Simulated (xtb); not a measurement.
# GFN2-xTB run of C4H5N (SMILES [H]/N=C\C=C=C)

What is the electronic atomisation energy of C4H5N at GFN2-xTB? 

The results are computed with xtb 6.7.1.

11 further runs of the same task are left out: 11 set aside as unsound or not needed.

## Step 1: The structure to begin with

C4H5N: 10 atoms, total charge 0, spin state singlet. As SMILES, `[H]/N=C\C=C=C`. The coordinates come from a GFN2-xTB relaxation. This is one conformer, not always the lowest.

Bond lengths: C1–C2 1.291 Å, C2–C3 1.306 Å, C3–C4 1.465 Å, C4–N5 1.259 Å, C1–H6 1.078 Å, C1–H7 1.078 Å, C3–H8 1.082 Å, C4–H9 1.087 Å, N5–H10 1.020 Å. Some angles: C1–C2–C3 176.9°, C2–C3–C4 123.0°, C3–C4–N5 128.7°, C2–C1–H6 121.9°, C2–C1–H7 121.8°, C2–C3–H8 120.1°, C4–C3–H8 116.8°, C3–C4–H9 115.2°, N5–C4–H9 116.2°, C4–N5–H10 114.6°.

## Step 2: Energy and forces at GFN2-xTB

Input file in.coord:

```
$coord angs
    -0.9626200     0.9316500     1.4353000  C
    -0.5015200    -0.0404700     0.7212400  C
    -0.0041100    -0.9757100    -0.0431100  C
     0.8189800    -0.6906700    -1.2207300  C
     1.1804200     0.4258900    -1.6758200  N
    -0.4192000     1.3264500     2.2784100  H
    -1.9255000     1.3751700     1.2372100  H
    -0.1945100    -2.0169300     0.1789100  H
     1.1601600    -1.5646300    -1.7687400  H
     0.8479000     1.2292400    -1.1426600  H
$end
```

Run with:

```sh
$ xtb --grad --gfn 2 -P 1 -- in.coord | tee out.txt
```

Log, cut to the lines that bear on the results:

```text
* xtb version 6.7.1
[...]
          :  # basis functions                  25          :
[...]
          :  # electrons                        26          :
[...]
          :  Hamiltonian                  GFN2-xTB          :
[...]
          :  net charge                          0          :
          :  unpaired electrons                  0          :
[...]
   *** convergence criteria satisfied after 11 iterations ***
[...]
         ::                     SUMMARY                     ::
         :::::::::::::::::::::::::::::::::::::::::::::::::::::
         :: total energy             -13.923874999460 Eh    ::
         :: gradient norm              0.000764177425 Eh/a0 ::
         :: HOMO-LUMO gap              2.942275313721 eV    ::
         ::.................................................::
         :: SCC energy               -14.199783937900 Eh    ::
         :: -> isotropic ES            0.011833558964 Eh    ::
         :: -> anisotropic ES          0.000511491383 Eh    ::
         :: -> anisotropic XC          0.019063066577 Eh    ::
         :: -> dispersion             -0.005037427460 Eh    ::
         :: repulsion energy           0.275908938440 Eh    ::
         :: add. restraining           0.000000000000 Eh    ::
         :: total charge              -0.000000000000 e     ::
         :::::::::::::::::::::::::::::::::::::::::::::::::::::
[...]
        13        2.0000           -0.3729964             -10.1497 (HOMO)
        14                         -0.2648697              -7.2075 (LUMO)
[...]
     #   Z          covCN         q      C6AA      α(0)
     1   6 C        2.833    -0.100    30.502     9.050
     2   6 C        1.972     0.011    30.780     8.959
     3   6 C        2.888    -0.061    29.511     8.906
     4   6 C        2.824     0.094    25.908     8.340
     5   7 N        1.773    -0.313    28.926     7.964
     6   1 H        0.926     0.069     2.100     2.266
     7   1 H        0.926     0.069     2.101     2.267
     8   1 H        0.925     0.052     2.296     2.370
     9   1 H        0.925     0.041     2.438     2.442
    10   1 H        0.860     0.139     1.479     1.905
[...]
     #   Z sym  total        # sym  WBO       # sym  WBO       # sym  WBO
 ---------------------------------------------------------------------------
     1   6 C    3.987 --     2 C    1.991     6 H    0.936     7 H    0.936
     2   6 C    3.974 --     1 C    1.991     3 C    1.835     5 N    0.100
     3   6 C    3.986 --     2 C    1.835     4 C    1.057     8 H    0.939
     4   6 C    3.971 --     5 N    1.899     3 C    1.057     9 H    0.956
     5   7 N    3.035 --     4 C    1.899    10 H    0.950     2 C    0.100
     6   1 H    0.995 --     1 C    0.936
     7   1 H    0.995 --     1 C    0.936
     8   1 H    0.997 --     3 C    0.939
     9   1 H    0.998 --     4 C    0.956
    10   1 H    0.981 --     5 N    0.950
 ---------------------------------------------------------------------------
[...]
molecular dipole:
                 x           y           z       tot (Debye)
 q only:       -0.393      -0.084       0.562
   full:       -0.642      -0.164       0.917       2.877
molecular quadrupole (traceless):
[...]
          | TOTAL ENERGY              -13.923874999460 Eh   |
          | GRADIENT NORM               0.000764177425 Eh/α |
          | HOMO-LUMO GAP               2.942275313721 eV   |
           -------------------------------------------------
[...]
```

Standard error:

```text
normal termination of xtb
```

It took 0.03 s on 1 thread of Intel Xeon 6975P-C (Granite Rapids), shared host.

## Step 3: The C atom: the energy at GFN2-xTB

Input file input.xyz:

```xyz
1
C
C      0.00000     0.00000     0.00000
```

Run with:

```sh
$ xtb input.xyz --chrg 0 --uhf 2 --sp --json -P 1 > xtb.out 2> xtb.err
```

Log, cut to the lines that bear on the results:

```text
* xtb version 6.7.1
[...]
          :  # basis functions                   4          :
[...]
          :  # electrons                         4          :
[...]
          :  Hamiltonian                  GFN2-xTB          :
[...]
          :  net charge                          0          :
          :  unpaired electrons                  2          :
[...]
   *** convergence criteria satisfied after 45 iterations ***
[...]
         ::                     SUMMARY                     ::
         :::::::::::::::::::::::::::::::::::::::::::::::::::::
         :: total energy              -1.793296371365 Eh    ::
         :: gradient norm              0.000000000000 Eh/a0 ::
         :: HOMO-LUMO gap              0.000000000000 eV    ::
         ::.................................................::
         :: SCC energy                -1.793296371365 Eh    ::
         :: -> isotropic ES           -0.025000000000 Eh    ::
         :: -> anisotropic ES          0.000000000000 Eh    ::
         :: -> anisotropic XC          0.000000000000 Eh    ::
         :: -> dispersion              0.000000000000 Eh    ::
         :: repulsion energy           0.000000000000 Eh    ::
         :: add. restraining           0.000000000000 Eh    ::
         :: total charge               0.000000000000 e     ::
         :::::::::::::::::::::::::::::::::::::::::::::::::::::
[...]
         3        0.6667           -0.4732266             -12.8772 (HOMO)
         4        0.6667           -0.4732266             -12.8772 (LUMO)
[...]
     #   Z          covCN         q      C6AA      α(0)
     1   6 C        0.000     0.000    49.264    12.336
 Mol. C6AA /au·bohr⁶  :         49.263764
 Mol. C8AA /au·bohr⁸  :       1424.793668
 Mol. α(0) /au        :         12.336204
[...]
molecular dipole:
                 x           y           z       tot (Debye)
 q only:        0.000       0.000       0.000
   full:        0.000       0.000       0.000       0.000
molecular quadrupole (traceless):
[...]
          | TOTAL ENERGY               -1.793296371365 Eh   |
          | GRADIENT NORM               0.000000000000 Eh/α |
          | HOMO-LUMO GAP               0.000000000000 eV   |
           -------------------------------------------------
[...]
```

Standard error:

```text
normal termination of xtb
```

It took 0.026 s on 1 thread of Intel Xeon 6975P-C (Granite Rapids), shared host.

## Step 4: The H atom: a single-point energy at GFN2-xTB

Input file xcontrol:

```
$chrg 0
$spin 1
$end
```

Input file coord:

```
$coord
      0.000000000000      0.000000000000      0.000000000000  h
$end
```

Run the same way, it converges to -0.39348 Eh (log not shown).

## Step 5: The N atom: a single-point energy at GFN2-xTB

Input file .CHRG:

```
0
```

Input file .UHF:

```
3
```

Input file geom.xyz:

```xyz
1
N
N      0.00000     0.00000     0.00000
```

Run the same way, it converges to -2.60582 Eh (log not shown).

## Step 6: Outcome

At GFN2-xTB:

| quantity | value |
| --- | --- |
| molecule: total energy | -13.92387 Eh |
| molecule: dipole moment | 2.88 D |
| molecule: HOMO energy | -10.15 eV |
| molecule: LUMO energy | -7.21 eV |
| molecule: HOMO–LUMO gap | 2.94 eV |
| molecule: dispersion energy | -13.23 kJ/mol |
| molecule: largest force on an atom | 0.018 eV/Å |
| molecule: mean polarisability (D4 model) | 54.5 bohr³ |
| C atom: total energy | -1.79330 Eh |
| C atom: dipole moment | 0.00 D |
| C atom: HOMO energy (partly filled) | -12.88 eV |
| C atom: LUMO energy | -12.88 eV |
| C atom: mean polarisability (D4 model) | 12.3 bohr³ |
| H atom: total energy | -0.39348 Eh |
| H atom: dipole moment | 0.00 D |
| H atom: HOMO energy (partly filled) | -10.71 eV |
| H atom: mean polarisability (D4 model) | 5.0 bohr³ |
| N atom: total energy | -2.60582 Eh |
| N atom: dipole moment | 0.00 D |
| N atom: HOMO energy (partly filled) | -12.67 eV |
| N atom: mean polarisability (D4 model) | 7.5 bohr³ |
| electronic atomisation energy | 59.251 eV |

The method runs without spin polarisation, so open shells lack the exchange term that lowers high spin: such energies come out too high. Taking the molecule apart into free atoms costs 59.25 eV (1366 kcal/mol), before zero-point energy and without spin-orbit coupling. Tight-binding and semi-empirical models aren't fitted to free atoms, so this value can be far from the true one.
